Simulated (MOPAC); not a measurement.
**YN2H4F (SMILES [NH2][Y]([NH2])[F]): PM6-D3**

Aim: the vertical ionisation energy of YN2H4F at PM6-D3, from 2 runs. 

The calculation is run with MOPAC 23.2.5.

## 1. The system as given

YN2H4F: 8 atoms, total charge 0, spin state singlet. SMILES: `[NH2][Y]([NH2])[F]`. Geometry: optimised at PM6-D3. This is one conformer, not always the lowest.

Bond lengths: N1–Y2 2.216 Å, Y2–N3 2.216 Å, Y2–F4 2.061 Å, N1–H5 1.011 Å, N1–H6 1.008 Å, N3–H7 1.011 Å, N3–H8 1.008 Å. Angles: N1–Y2–N3 129.0°, N1–Y2–F4 115.5°, N3–Y2–F4 115.5°, Y2–N1–H5 124.9°, Y2–N1–H6 129.6°, Y2–N3–H7 124.9°, Y2–N3–H8 129.6°, H5–N1–H6 105.4°, H7–N3–H8 105.4°.

## 2. The harmonic vibrations at PM6-D3

input.mop

```
THERMO(200,600,200) FORCE PM6-D3 AUX(PRECISION=9) THREADS=1
frequencies of FH4N2Y
[NH2][Y]([NH2])[F]
N      0.672022 +1     1.874567 +1    -0.357962 +1
Y      0.559861 +1    -0.276350 +1     0.162085 +1
N     -1.211986 +1    -1.605621 +1     0.217434 +1
F      2.351767 +1    -1.163465 +1     0.663748 +1
H      1.519986 +1     2.425297 +1    -0.363434 +1
H     -0.062121 +1     2.509504 +1    -0.631032 +1
H     -1.192888 +1    -2.585699 +1     0.465334 +1
H     -2.177835 +1    -1.398821 +1     0.014825 +1
```

Launch:

```sh
mopac input.mop
```

input.out:

```text
MOPAC v23.2.5
PM6-D3 CALCULATION RESULTS
[...]
           Empirical Formula: H4 N2 Y F  =     8 atoms
      MOLECULAR POINT GROUP   :   C2v
[...]
 DIPOLE           X         Y         Z       TOTAL
 POINT-CHG.    -1.423     2.981    -0.000     3.304
 HYBRID        -0.023     0.047     0.000     0.052
 SUM           -1.446     3.029    -0.000     3.356
          GRADIENT NORM =   0.00519
[...]
          ZERO POINT ENERGY      27.361 KCAL/MOL
[...]
 FREQUENCY            94.72         Y 2 -- N 3         +18.2% (472.2%)      1.5%
[...]
 FREQUENCY           105.24         N 3 -- H 7         +18.3% (266.4%)     52.0%
[...]
 FREQUENCY          2800.64         N 1 -- H 5         +27.5% ( 53.7%)     97.8%
[...]
 FREQUENCY          2801.19         N 3 -- H 7         +27.9% ( 54.1%)     97.9%
[...]
 FREQUENCY          2871.76         N 1 -- H 6         +27.8% ( 51.7%)     99.1%
[...]
 FREQUENCY          2874.17         N 3 -- H 8         +28.3% ( 52.0%)     99.1%
[...]
   TEMP. (K)   PARTITION FUNCTION   H.O.F.    ENTHALPY  HEAT CAPACITY ENTROPY
                                   KCAL/MOL   CAL/MOLE    CAL/K/MOL  CAL/K/MOL
 298.00  VIB.     0.5522D+02                  2847.6898    17.5467    17.5275
         ROT.     0.7627D+05                   888.2803     2.9808    25.3210
         INT.     0.4212D+07                  3735.9701    20.5276    42.8484
         TRA.     0.1601D+28                  1480.4672     4.9680    40.7177
         TOT.                     -110.360    5216.4373    25.4956    83.5661
 200.00  VIB.     0.1102D+02                  1318.8925    13.2930    11.3630
         ROT.     0.4193D+05                   596.1613     2.9808    24.1323
[...]
           FORCE CONSTANT IN CARTESIAN COORDINATES (Millidynes/A)
    ATOM   CHEMICAL       X               Y               Z
   NUMBER   SYMBOL  FORCE CONSTANT  FORCE CONSTANT  FORCE CONSTANT
      1       N        6.143606        5.293712        0.664038
      2       Y        3.924181        4.249736        0.463683
      3       N        5.537959        5.899359        0.664038
      4       F        0.701113        2.819284        0.049276
      5       H        1.883174        3.351967        0.111516
      6       H        2.166305        3.092689        0.100555
      7       H        4.451519        0.783621        0.111516
      8       H        0.942377        4.316618        0.100555
[...]
 * JOB ENDED NORMALLY *
[...]
```

It took 0.12 s on 1 thread of Intel Xeon Platinum 8375C at 2.90GHz (Ice Lake), shared host.

## 3. The doublet cation: a single-point energy at PM6-D3

calc.mop

```
PM6-D3 DOUBLET 1SCF CHARGE=1 DISP AUX(PRECISION=9) THREADS=1


N 0.672022 1 1.874567 1 -0.357962 1
Y 0.559861 1 -0.276350 1 0.162085 1
N -1.211986 1 -1.605621 1 0.217434 1
F 2.351767 1 -1.163465 1 0.663748 1
H 1.519986 1 2.425297 1 -0.363434 1
H -0.062121 1 2.509504 1 -0.631032 1
H -1.192888 1 -2.585699 1 0.465334 1
H -2.177835 1 -1.398821 1 0.014825 1
```

Launch:

```sh
mopac calc.mop
```

calc.out:

```text
MOPAC v23.2.5
PM6-D3 CALCULATION RESULTS
[...]
           Empirical Formula: H4 N2 Y F  =     8 atoms
      MOLECULAR POINT GROUP   :   C2v
[...]
     SCF FIELD WAS ACHIEVED
[...]
                              SUM =         78.15652 KCAL/MOL = FINAL HEAT OF FORMATION
          TOTAL ENERGY            =       -915.57176 EV
          ELECTRONIC ENERGY       =      -1977.78237 EV
          CORE-CORE REPULSION     =       1062.21061 EV
          COSMO AREA              =        155.92 SQUARE ANGSTROMS
          COSMO VOLUME            =        176.33 CUBIC ANGSTROMS
          IONIZATION POTENTIAL    =         11.618087 EV
          ALPHA SOMO LUMO (EV)    =        -15.911 -4.665
          BETA  SOMO LUMO (EV)    =        -11.618 -7.875
          NO. OF ALPHA ELECTRONS  =         12
          NO. OF BETA  ELECTRONS  =         11
          MOLECULAR WEIGHT        =        139.9493         POINT GROUP:  C2v
[...]
                             CARTESIAN COORDINATES
   1    N        0.672022000     1.874567000    -0.357962000
   2    Y        0.559861000    -0.276350000     0.162085000
   3    N       -1.211986000    -1.605621000     0.217434000
   4    F        2.351767000    -1.163465000     0.663748000
   5    H        1.519986000     2.425297000    -0.363434000
   6    H       -0.062121000     2.509504000    -0.631032000
   7    H       -1.192888000    -2.585699000     0.465334000
   8    H       -2.177835000    -1.398821000     0.014825000
           Empirical Formula: H4 N2 Y F  =     8 atoms
      MOLECULAR POINT GROUP   :   C2v
[...]
              NET ATOMIC CHARGES AND DIPOLE CONTRIBUTIONS
  ATOM NO.   TYPE          CHARGE      No. of ELECS.   s-Pop       p-Pop       d-Pop
    1          N          -0.444873        5.4449     1.55330     3.89157
    2          Y           1.481446        1.5186     0.01222     0.53411     0.97222
    3          N          -0.445035        5.4450     1.55330     3.89174
    4          F          -0.526718        7.5267     1.94253     5.58419
    5          H           0.240919        0.7591     0.75908
    6          H           0.226674        0.7733     0.77333
    7          H           0.240919        0.7591     0.75908
    8          H           0.226667        0.7733     0.77333
 DIPOLE           X         Y         Z       TOTAL
 POINT-CHG.    -5.788     2.867    -1.621     6.659
 HYBRID        -0.629     0.312    -0.176     0.724
 SUM           -6.417     3.179    -1.797     7.383
[...]
                    (S**2)  =    0.797870
[...]
 * JOB ENDED NORMALLY *
[...]
```

It took 0.04 s on 1 thread of Intel Xeon Platinum 8375C at 2.90GHz (Ice Lake), shared host.

## 4. Summary of results

At PM6-D3:

```
                                          quantity            value
                  run 2, PM6-D3: heat of formation  -110.4 kcal/mol
         run 2, PM6-D3: lowest harmonic wavenumber          95 cm⁻¹
        run 2, PM6-D3: highest harmonic wavenumber        2874 cm⁻¹
                  run 2, PM6-D3: zero-point energy     114.5 kJ/mol
                      doublet cation: total energy     -33.64664 Eh
        doublet cation: HOMO energy (over α and β)        -11.62 eV
        doublet cation: LUMO energy (over α and β)         -7.88 eV
                 doublet cation: dispersion energy     -4.43 kJ/mol
                 doublet cation: heat of formation    78.2 kcal/mol
                              doublet cation: ⟨S²⟩            0.798
vertical ionisation energy (to the doublet cation)         8.175 eV
```

What this shows: Removing an electron at fixed nuclei costs 8.17 eV (189 kcal/mol). All 18 modes (run 2, PM6-D3) are real, so the shape is a minimum at this level.
